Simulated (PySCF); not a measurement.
# AsBF₂H₄: NMR shifts at several levels of theory

Aim: compute the NMR shifts of AsBF₂H₄ (`[H][As@OH14+]([H])([H])[BH-](F)F`) at several levels, and see how far they spread and what each costs.

Programs: PySCF 2.14.0, with density-fitted response routines of our own. Each step states its level of theory. These are calculated values for one molecule in the gas phase, unless marked as measured. Atoms are numbered from 0 throughout.

**1. Starting geometry**

8 atoms, charge 0, multiplicity 1; geometry from: GFN2-xTB. The atoms were then displaced at random by about 0.01 Å, so the start is not that level's minimum.

Bonds of the start (Å): F0–B1 1.31, B1–F2 1.31, B1–H4 1.17, As3–H5 1.47, As3–H6 1.48, As3–H7 1.49.

**2. Geometry optimisation at PBE0-D3(BJ)/def2-SVP**

The job: settings as JSON, then the geometry in Å.

```
{"job": {"xc": "PBE0", "basis": "def2-SVP", "d3": "d3bj", "grid": 1, "shake": 0.01, "kind": "geom"}, "charge": 0, "multiplicity": 1}
F     -1.267800     1.090100     0.735080
B     -1.637990     0.111530    -0.056370
F     -1.714200    -1.063460     0.516790
As     1.158580    -0.186750    -0.390490
H     -2.014630     0.283200    -1.154480
H      2.522580    -0.586910    -0.774300
H      1.658980     1.113530     0.114050
H      1.349610    -0.780380     0.957260
```

Command:

```console
> OMP_NUM_THREADS=1 python probes_run.py task.json out
```

One launch serves the whole session: the jobs run in the order shown.

The program printed:

```text
step   0  E = -2461.95405403  max force = 0.017409
step   1  E = -2461.95915509  max force = 0.009723
step   2  E = -2461.95953788  max force = 0.004890
step   3  E = -2461.95939531  max force = 0.009830
step   4  E = -2461.95979982  max force = 0.003914
step   5  E = -2461.95967603  max force = 0.005841
step   6  E = -2461.95996107  max force = 0.001700
step   7  E = -2461.96003973  max force = 0.000407
step   8  E = -2461.96011284  max force = 0.000684
step   9  E = -2461.96018565  max force = 0.000806
step  10  E = -2461.96022405  max force = 0.000387
step  11  E = -2461.96023624  max force = 0.000223
optimisation converged
```

Run time: 37 s. Hardware: 1 thread of Arm Neoverse V2, shared host; peak memory 0.38 GiB.

Along the way: (the energy doesn't fall at every step)

```tsv
step	energy from step 0 (eV)	largest force component (eV/Å)
0	0.0000	0.8952
1	-0.1388	0.5000
2	-0.1492	0.2515
3	-0.1453	0.5055
4	-0.1564	0.2013
5	-0.1530	0.3004
6	-0.1607	0.0874
7	-0.1629	0.0209
8	-0.1649	0.0352
9	-0.1668	0.0414
10	-0.1679	0.0199
11	-0.1682	0.0115
```

Distances of close pairs at the start and the end, largest changes first:

```tsv
bond	before (Å)	after (Å)	change (Å)
B1–As3	2.832	3.221	+0.388
As3–H5	1.472	1.522	+0.050
As3–H6	1.482	1.521	+0.040
As3–H7	1.485	1.521	+0.036
B1–H4	1.174	1.201	+0.027
F0–B1	1.312	1.318	+0.006
B1–F2	1.310	1.315	+0.005
```

The next job starts from the end point, and lists it.

```tsv
at the end point	value
point group (found at 0.08 Å tolerance)	C1
rotational constants (GHz, main isotopes)	8.608, 1.533, 1.366
dipole moment (D)	0.96
```

The optimised geometry no longer has the bonds of the starting formula, so what follows describes that rearranged structure.

**3. NMR shieldings: HF/pcSseg-2**

The job: settings as JSON, then the geometry in Å.

```
{"job": {"kind": "nmr", "xc": "HF", "basis": "pcSseg-2", "pop": false}, "charge": 0, "multiplicity": 1}
F     -1.518750     0.929368     0.864180
B     -1.861115     0.032037    -0.038041
F     -1.942064    -1.221265     0.351537
As     1.344944    -0.077028    -0.323316
H     -2.162050     0.360932    -1.153192
H      2.658280    -0.602558    -0.884996
H      1.951894     1.256478     0.086188
H      1.584029    -0.697069     1.045323
```

Method: GIAO HF/pcSseg-2 NMR shielding, non-relativistic, gas phase.

The program printed:

```text
final grid: 68984 points
cycle   1  E = -2460.2228508524  dE = -9.130e-01  |g| = 7.920e-01  |ddm| = 1.751e+00
cycle   2  E = -2460.2923709317  dE = -6.952e-02  |g| = 4.575e-01  |ddm| = 4.364e-01
cycle   3  E = -2460.3127697961  dE = -2.040e-02  |g| = 5.901e-02  |ddm| = 1.471e-01
cycle   4  E = -2460.3138084999  dE = -1.039e-03  |g| = 1.597e-02  |ddm| = 5.703e-02
cycle   5  E = -2460.3138997392  dE = -9.124e-05  |g| = 6.052e-03  |ddm| = 1.780e-02
cycle   6  E = -2460.3139094607  dE = -9.721e-06  |g| = 1.546e-03  |ddm| = 5.704e-03
cycle   7  E = -2460.3139106717  dE = -1.211e-06  |g| = 3.184e-04  |ddm| = 2.613e-03
cycle   8  E = -2460.3139107389  dE = -6.726e-08  |g| = 4.708e-05  |ddm| = 7.373e-04
cycle   9  E = -2460.3139107406  dE = -1.626e-09  |g| = 1.035e-05  |ddm| = 1.039e-04
cycle  10  E = -2460.3139107406  dE = -6.821e-11  |g| = 3.088e-06  |ddm| = 1.719e-05
converged SCF energy = -2460.3139107406

GIAO shielding tensors (ppm)
atom      isotropic    diamagn.    paramagn.     s11        s22        s33       span
  0 F      290.672     469.607    -178.935    141.631    334.811    395.574    253.943
  1 B       92.577     190.600     -98.024     79.999     98.561     99.170     19.170
  2 F      291.284     468.117    -176.834    138.776    340.375    394.701    255.925
  3 As    1942.764    2875.727    -932.962   1902.839   1957.227   1968.228     65.389
  4 H       27.399      27.658      -0.258     25.313     25.946     30.940      5.627
  5 H       28.993      29.003      -0.011     22.323     23.240     41.415     19.092
  6 H       29.002      29.835      -0.833     22.428     23.829     40.748     18.320
  7 H       28.984      30.210      -1.226     22.774     23.903     40.276     17.502
```

It took 13 s on 1 thread of Arm Neoverse V2, shared host; peak memory 0.87 GiB.

The references, computed at this level on geometries of the same kind, shield at (ppm): 1H TMS 31.68, 19F CFCl3 245.3, 11B BF3·OEt2 114.5, 75As AsH3 1971. Their shielding less the atom's gives the shift. The references are single molecules in the gas phase, so shifts against H2O, NH3, PH3, H3PO4 or CFCl3 are not on the usual liquid scales and can be off by tens of ppm. Shifts against hydride references such as AlH4− lie on their own scale. Each atom is listed at this fixed geometry, with no averaging over motion; a spectrum would average atoms that exchange fast.

```tsv
atoms	σ (ppm)	δ (ppm)
H4	27.40	4.28
H7	28.98	2.70
H5	28.99	2.69
H6	29.00	2.68
F0	290.7	-45.4
F2	291.3	-46.0
B1	92.6	21.9
As3	1943	29
```

**4. Shielding tensors: LDA/pcSseg-2**

Same as in step 3 but for these lines:

```diff
@@ -1,2 +1,2 @@
-{"job": {"kind": "nmr", "xc": "HF", "basis": "pcSseg-2", "pop": false}, "charge": 0, "multiplicity": 1}
+{"job": {"kind": "nmr", "xc": "LDA", "basis": "pcSseg-2", "pop": false}, "charge": 0, "multiplicity": 1}
 F     -1.518750     0.929368     0.864180
```

Method: GIAO LDA/pcSseg-2 NMR shielding, non-relativistic, gas phase.

The program printed:

```text
coarse grid: 33000 points
cycle   1  E = -2458.1240536355  dE = -7.391e-01  |g| = 1.274e+00  |ddm| = 1.921e+00
cycle   2  E = -2457.9427230541  dE =  1.813e-01  |g| = 1.658e+00  |ddm| = 8.150e-01
cycle   3  E = -2458.1872938136  dE = -2.446e-01  |g| = 4.120e-01  |ddm| = 6.587e-01
cycle   4  E = -2458.2115409168  dE = -2.425e-02  |g| = 1.029e-01  |ddm| = 1.834e-01
cycle   5  E = -2458.2123238761  dE = -7.830e-04  |g| = 1.422e-02  |ddm| = 3.102e-02
cycle   6  E = -2458.2123565024  dE = -3.263e-05  |g| = 3.855e-03  |ddm| = 1.567e-02
cycle   7  E = -2458.2123606480  dE = -4.146e-06  |g| = 1.164e-03  |ddm| = 4.293e-03
final grid: 68984 points
cycle   8  E = -2458.2122827734  dE =  3.060e-07  |g| = 1.847e-03  |ddm| = 2.141e-03
cycle   9  E = -2458.2122812152  dE =  1.558e-06  |g| = 3.608e-03  |ddm| = 2.930e-03
cycle  10  E = -2458.2122834934  dE = -2.278e-06  |g| = 4.508e-04  |ddm| = 1.684e-03
cycle  11  E = -2458.2122835442  dE = -5.081e-08  |g| = 7.677e-05  |ddm| = 3.355e-04
cycle  12  E = -2458.2122835451  dE = -9.231e-10  |g| = 1.220e-05  |ddm| = 4.575e-05
converged SCF energy = -2458.2122835451

GIAO shielding tensors (ppm)
atom      isotropic    diamagn.    paramagn.     s11        s22        s33       span
  0 F      203.896     467.735    -263.839     17.024    238.109    356.554    339.531
  1 B       67.940     194.477    -126.537     55.337     68.106     80.376     25.040
  2 F      205.463     466.744    -261.281     14.815    246.127    355.447    340.632
  3 As    1854.953    2877.849   -1022.895   1774.476   1888.179   1902.206    127.730
  4 H       25.822      27.822      -1.999     23.904     24.765     28.798      4.894
  5 H       28.128      27.753       0.375     21.363     22.228     40.794     19.431
  6 H       28.210      28.483      -0.273     21.574     22.937     40.120     18.546
  7 H       28.220      28.786      -0.566     21.965     23.056     39.639     17.674
```

It took 19 s on 1 thread of Arm Neoverse V2, shared host; peak memory 0.87 GiB.

Key values: δ F0 -65.7, F2 -67.2, B1 23.0, As3 40, H4 4.95, H5 2.64 ppm.

**5. Nuclear shieldings: PBE/pcSseg-2**

Same as in step 4 but for these lines:

```diff
@@ -1,2 +1,2 @@
-{"job": {"kind": "nmr", "xc": "LDA", "basis": "pcSseg-2", "pop": false}, "charge": 0, "multiplicity": 1}
+{"job": {"kind": "nmr", "xc": "PBE", "basis": "pcSseg-2", "pop": false}, "charge": 0, "multiplicity": 1}
 F     -1.518750     0.929368     0.864180
```

Method: GIAO PBE/pcSseg-2 NMR shielding, non-relativistic, gas phase.

The program printed:

```text
coarse grid: 33000 points
cycle   1  E = -2462.3958314800  dE = -7.213e-01  |g| = 1.221e+00  |ddm| = 1.870e+00
cycle   2  E = -2462.1962826437  dE =  1.995e-01  |g| = 1.651e+00  |ddm| = 8.477e-01
cycle   3  E = -2462.4641791164  dE = -2.679e-01  |g| = 3.743e-01  |ddm| = 6.901e-01
cycle   4  E = -2462.4844705235  dE = -2.029e-02  |g| = 9.702e-02  |ddm| = 1.668e-01
cycle   5  E = -2462.4850904587  dE = -6.199e-04  |g| = 1.372e-02  |ddm| = 2.946e-02
cycle   6  E = -2462.4851211665  dE = -3.071e-05  |g| = 3.666e-03  |ddm| = 1.536e-02
cycle   7  E = -2462.4851252025  dE = -4.036e-06  |g| = 9.646e-04  |ddm| = 4.155e-03
final grid: 68984 points
cycle   8  E = -2462.4850314642  dE =  1.191e-07  |g| = 1.393e-03  |ddm| = 1.870e-03
cycle   9  E = -2462.4850307008  dE =  7.634e-07  |g| = 2.549e-03  |ddm| = 2.273e-03
cycle  10  E = -2462.4850319051  dE = -1.204e-06  |g| = 3.647e-04  |ddm| = 1.283e-03
cycle  11  E = -2462.4850319354  dE = -3.037e-08  |g| = 5.595e-05  |ddm| = 2.541e-04
cycle  12  E = -2462.4850319360  dE = -5.775e-10  |g| = 1.170e-05  |ddm| = 3.858e-05
converged SCF energy = -2462.4850319360

GIAO shielding tensors (ppm)
atom      isotropic    diamagn.    paramagn.     s11        s22        s33       span
  0 F      215.408     468.135    -252.727     35.745    252.916    357.561    321.816
  1 B       71.402     194.001    -122.599     61.970     70.463     81.772     19.802
  2 F      216.819     467.225    -250.406     33.511    260.498    356.449    322.938
  3 As    1843.450    2877.259   -1033.810   1773.388   1872.608   1884.352    110.963
  4 H       26.351      28.187      -1.837     24.453     25.286     29.314      4.861
  5 H       28.658      28.453       0.205     22.024     22.955     40.995     18.971
  6 H       28.721      29.201      -0.480     22.222     23.625     40.318     18.096
  7 H       28.734      29.550      -0.816     22.625     23.725     39.851     17.226
```

Run time: 22 s. Hardware: 1 thread of Arm Neoverse V2, shared host; peak memory 0.89 GiB.

This run: δ F0 -72.5, F2 -73.9, B1 21.3, As3 38, H4 4.83, H5 2.52 ppm.

**6. Nuclear shieldings: BLYP/pcSseg-2**

Same as in step 5 but for these lines:

```diff
@@ -1,2 +1,2 @@
-{"job": {"kind": "nmr", "xc": "PBE", "basis": "pcSseg-2", "pop": false}, "charge": 0, "multiplicity": 1}
+{"job": {"kind": "nmr", "xc": "BLYP", "basis": "pcSseg-2", "pop": false}, "charge": 0, "multiplicity": 1}
 F     -1.518750     0.929368     0.864180
```

Method: GIAO BLYP/pcSseg-2 NMR shielding, non-relativistic, gas phase.

The program printed:

```text
coarse grid: 33000 points
cycle   1  E = -2462.9819524913  dE = -7.091e-01  |g| = 1.272e+00  |ddm| = 1.868e+00
cycle   2  E = -2462.7266637972  dE =  2.553e-01  |g| = 1.810e+00  |ddm| = 9.327e-01
cycle   3  E = -2463.0613716262  dE = -3.347e-01  |g| = 3.976e-01  |ddm| = 7.661e-01
cycle   4  E = -2463.0839030452  dE = -2.253e-02  |g| = 9.965e-02  |ddm| = 1.715e-01
cycle   5  E = -2463.0844847943  dE = -5.817e-04  |g| = 1.555e-02  |ddm| = 3.173e-02
cycle   6  E = -2463.0845254048  dE = -4.061e-05  |g| = 4.148e-03  |ddm| = 1.808e-02
cycle   7  E = -2463.0845307135  dE = -5.309e-06  |g| = 9.843e-04  |ddm| = 4.810e-03
final grid: 68984 points
cycle   8  E = -2463.0844340766  dE =  8.508e-08  |g| = 1.293e-03  |ddm| = 2.049e-03
cycle   9  E = -2463.0844335217  dE =  5.549e-07  |g| = 2.156e-03  |ddm| = 2.391e-03
cycle  10  E = -2463.0844345263  dE = -1.005e-06  |g| = 3.870e-04  |ddm| = 1.324e-03
cycle  11  E = -2463.0844345543  dE = -2.798e-08  |g| = 6.139e-05  |ddm| = 2.319e-04
cycle  12  E = -2463.0844345550  dE = -6.853e-10  |g| = 1.378e-05  |ddm| = 4.228e-05
converged SCF energy = -2463.0844345550

GIAO shielding tensors (ppm)
atom      isotropic    diamagn.    paramagn.     s11        s22        s33       span
  0 F      218.440     468.674    -250.234     40.946    257.166    357.207    316.261
  1 B       69.979     192.300    -122.321     60.723     69.263     79.950     19.227
  2 F      219.699     467.768    -248.069     38.485    264.460    356.152    317.667
  3 As    1796.267    2876.792   -1080.525   1732.638   1822.414   1833.748    101.109
  4 H       26.605      28.340      -1.735     24.757     25.541     29.516      4.759
  5 H       28.892      28.711       0.181     22.368     23.305     41.004     18.636
  6 H       28.957      29.394      -0.437     22.574     23.977     40.319     17.745
  7 H       28.969      29.720      -0.750     22.978     24.076     39.854     16.876
```

Wall time 22 s (1 thread of Arm Neoverse V2, shared host); peak memory 0.89 GiB.

This run: δ F0 -75.3, F2 -76.6, B1 21.1, As3 38, H4 4.77, H5 2.48 ppm.

**7. Nuclear shieldings: BP86/pcSseg-2**

Same as in step 6 but for these lines:

```diff
@@ -1,2 +1,2 @@
-{"job": {"kind": "nmr", "xc": "BLYP", "basis": "pcSseg-2", "pop": false}, "charge": 0, "multiplicity": 1}
+{"job": {"kind": "nmr", "xc": "BP86", "basis": "pcSseg-2", "pop": false}, "charge": 0, "multiplicity": 1}
 F     -1.518750     0.929368     0.864180
```

Level: GIAO BP86/pcSseg-2 NMR shielding, non-relativistic, gas phase.

The program printed:

```text
coarse grid: 33000 points
cycle   1  E = -2463.2413323569  dE = -7.181e-01  |g| = 1.220e+00  |ddm| = 1.871e+00
cycle   2  E = -2463.0414982443  dE =  1.998e-01  |g| = 1.654e+00  |ddm| = 8.311e-01
cycle   3  E = -2463.3115330719  dE = -2.700e-01  |g| = 3.669e-01  |ddm| = 6.741e-01
cycle   4  E = -2463.3310343061  dE = -1.950e-02  |g| = 9.567e-02  |ddm| = 1.638e-01
cycle   5  E = -2463.3316342669  dE = -6.000e-04  |g| = 1.351e-02  |ddm| = 2.858e-02
cycle   6  E = -2463.3316635097  dE = -2.924e-05  |g| = 3.655e-03  |ddm| = 1.471e-02
cycle   7  E = -2463.3316674085  dE = -3.899e-06  |g| = 9.979e-04  |ddm| = 3.995e-03
final grid: 68984 points
cycle   8  E = -2463.3315736752  dE =  1.706e-07  |g| = 1.518e-03  |ddm| = 1.890e-03
cycle   9  E = -2463.3315727382  dE =  9.370e-07  |g| = 2.859e-03  |ddm| = 2.349e-03
cycle  10  E = -2463.3315741698  dE = -1.432e-06  |g| = 3.505e-04  |ddm| = 1.343e-03
cycle  11  E = -2463.3315741996  dE = -2.977e-08  |g| = 5.744e-05  |ddm| = 2.571e-04
cycle  12  E = -2463.3315742001  dE = -5.839e-10  |g| = 1.151e-05  |ddm| = 3.699e-05
converged SCF energy = -2463.3315742001

GIAO shielding tensors (ppm)
atom      isotropic    diamagn.    paramagn.     s11        s22        s33       span
  0 F      217.645     467.447    -249.803     38.500    254.774    359.661    321.162
  1 B       72.305     194.271    -121.966     63.174     71.577     82.165     18.992
  2 F      219.151     466.456    -247.305     36.579    262.312    358.562    321.983
  3 As    1828.478    2877.748   -1049.270   1758.864   1857.916   1868.653    109.789
  4 H       26.427      28.270      -1.843     24.531     25.356     29.395      4.865
  5 H       28.680      28.490       0.190     22.065     23.012     40.963     18.897
  6 H       28.747      29.248      -0.501     22.274     23.680     40.288     18.014
  7 H       28.755      29.588      -0.833     22.672     23.773     39.820     17.148
```

Wall time 22 s (1 thread of Arm Neoverse V2, shared host); peak memory 0.89 GiB.

In short: δ F0 -73.7, F2 -75.2, B1 21.0, As3 37, H4 4.81, H5 2.55 ppm.

**8. Nuclear shieldings: OPBE/pcSseg-2**

Same as in step 7 but for these lines:

```diff
@@ -1,2 +1,2 @@
-{"job": {"kind": "nmr", "xc": "BP86", "basis": "pcSseg-2", "pop": false}, "charge": 0, "multiplicity": 1}
+{"job": {"kind": "nmr", "xc": "OPBE", "basis": "pcSseg-2", "pop": false}, "charge": 0, "multiplicity": 1}
 F     -1.518750     0.929368     0.864180
```

With the program's defaults for keys left out, this is: GIAO OPBE/pcSseg-2 NMR shielding, non-relativistic, gas phase.

The program printed:

```text
coarse grid: 33000 points
cycle   1  E = -2463.4934188021  dE = -7.457e-01  |g| = 1.007e+00  |ddm| = 1.877e+00
cycle   2  E = -2463.3353931962  dE =  1.580e-01  |g| = 1.347e+00  |ddm| = 8.366e-01
cycle   3  E = -2463.5548315012  dE = -2.194e-01  |g| = 2.891e-01  |ddm| = 6.392e-01
cycle   4  E = -2463.5673133195  dE = -1.248e-02  |g| = 7.222e-02  |ddm| = 1.332e-01
cycle   5  E = -2463.5676407805  dE = -3.275e-04  |g| = 9.441e-03  |ddm| = 2.061e-02
cycle   6  E = -2463.5676504117  dE = -9.631e-06  |g| = 3.074e-03  |ddm| = 9.692e-03
final grid: 68984 points
cycle   7  E = -2463.5675727728  dE =  1.721e-06  |g| = 5.089e-03  |ddm| = 6.565e-03
cycle   8  E = -2463.5675679249  dE =  4.848e-06  |g| = 8.489e-03  |ddm| = 8.276e-03
cycle   9  E = -2463.5675768898  dE = -8.965e-06  |g| = 6.400e-04  |ddm| = 4.240e-03
cycle  10  E = -2463.5675769845  dE = -9.472e-08  |g| = 2.394e-04  |ddm| = 5.364e-04
cycle  11  E = -2463.5675769938  dE = -9.207e-09  |g| = 1.142e-05  |ddm| = 1.200e-04
cycle  12  E = -2463.5675769938  dE = -3.729e-11  |g| = 2.207e-06  |ddm| = 1.122e-05
converged SCF energy = -2463.5675769938

GIAO shielding tensors (ppm)
atom      isotropic    diamagn.    paramagn.     s11        s22        s33       span
  0 F      230.278     469.219    -238.941     57.183    269.525    364.125    306.942
  1 B       77.584     195.279    -117.695     69.856     76.955     85.942     16.087
  2 F      231.833     468.451    -236.618     55.867    276.628    363.005    307.138
  3 As    1866.549    2878.625   -1012.077   1796.914   1896.205   1906.527    109.613
  4 H       26.486      28.285      -1.799     24.534     25.384     29.541      5.007
  5 H       28.654      28.521       0.133     22.008     22.982     40.973     18.965
  6 H       28.688      29.366      -0.678     22.161     23.598     40.305     18.144
  7 H       28.697      29.821      -1.124     22.562     23.679     39.850     17.288
```

Wall time 23 s (1 thread of Arm Neoverse V2, shared host); peak memory 0.75 GiB.

Key values: δ F0 -75.1, F2 -76.7, B1 20.1, As3 38, H4 4.71, H5 2.54 ppm.

**9. NMR shieldings: KT2/pcSseg-2**

Same as in step 8 but for these lines:

```diff
@@ -1,2 +1,2 @@
-{"job": {"kind": "nmr", "xc": "OPBE", "basis": "pcSseg-2", "pop": false}, "charge": 0, "multiplicity": 1}
+{"job": {"kind": "nmr", "xc": "KT2", "basis": "pcSseg-2", "pop": false}, "charge": 0, "multiplicity": 1}
 F     -1.518750     0.929368     0.864180
```

With the program's defaults for keys left out, this is: GIAO KT2/pcSseg-2 NMR shielding, non-relativistic, gas phase.

The program printed:

```text
coarse grid: 33000 points
cycle   1  E = -2474.9384817183  dE = -6.674e-01  |g| = 9.431e-01  |ddm| = 1.802e+00
cycle   2  E = -2474.6474530029  dE =  2.910e-01  |g| = 1.607e+00  |ddm| = 1.014e+00
cycle   3  E = -2475.0329019122  dE = -3.854e-01  |g| = 1.819e-01  |ddm| = 7.655e-01
cycle   4  E = -2475.0381754912  dE = -5.274e-03  |g| = 3.856e-02  |ddm| = 1.113e-01
cycle   5  E = -2475.0383840932  dE = -2.086e-04  |g| = 6.954e-03  |ddm| = 3.147e-02
cycle   6  E = -2475.0383977262  dE = -1.363e-05  |g| = 3.810e-03  |ddm| = 8.482e-03
cycle   7  E = -2475.0384002886  dE = -2.562e-06  |g| = 1.128e-03  |ddm| = 2.584e-03
final grid: 68984 points
cycle   8  E = -2475.0382924616  dE =  3.813e-07  |g| = 2.137e-03  |ddm| = 1.602e-03
cycle   9  E = -2475.0382903483  dE =  2.113e-06  |g| = 4.334e-03  |ddm| = 2.465e-03
cycle  10  E = -2475.0382931131  dE = -2.765e-06  |g| = 2.812e-04  |ddm| = 1.655e-03
cycle  11  E = -2475.0382931219  dE = -8.858e-09  |g| = 2.830e-05  |ddm| = 1.225e-04
cycle  12  E = -2475.0382931221  dE = -1.764e-10  |g| = 1.155e-05  |ddm| = 2.420e-05
converged SCF energy = -2475.0382931221

GIAO shielding tensors (ppm)
atom      isotropic    diamagn.    paramagn.     s11        s22        s33       span
  0 F      221.281     467.439    -246.158     47.806    263.511    352.527    304.722
  1 B       78.401     195.034    -116.633     71.041     78.125     86.037     14.995
  2 F      223.014     466.337    -243.323     45.766    271.853    351.424    305.659
  3 As    1893.452    2882.474    -989.022   1825.405   1921.613   1933.339    107.934
  4 H       26.434      27.938      -1.504     24.470     25.295     29.538      5.068
  5 H       28.681      28.490       0.191     22.071     22.978     40.994     18.923
  6 H       28.758      29.285      -0.527     22.273     23.650     40.349     18.076
  7 H       28.759      29.613      -0.855     22.655     23.750     39.872     17.217
```

It took 23 s on 1 thread of Arm Neoverse V2, shared host; peak memory 0.89 GiB.

This run: δ F0 -84.9, F2 -86.7, B1 19.9, As3 34, H4 4.74, H5 2.50 ppm.

(Continued in part 2 of 2.)
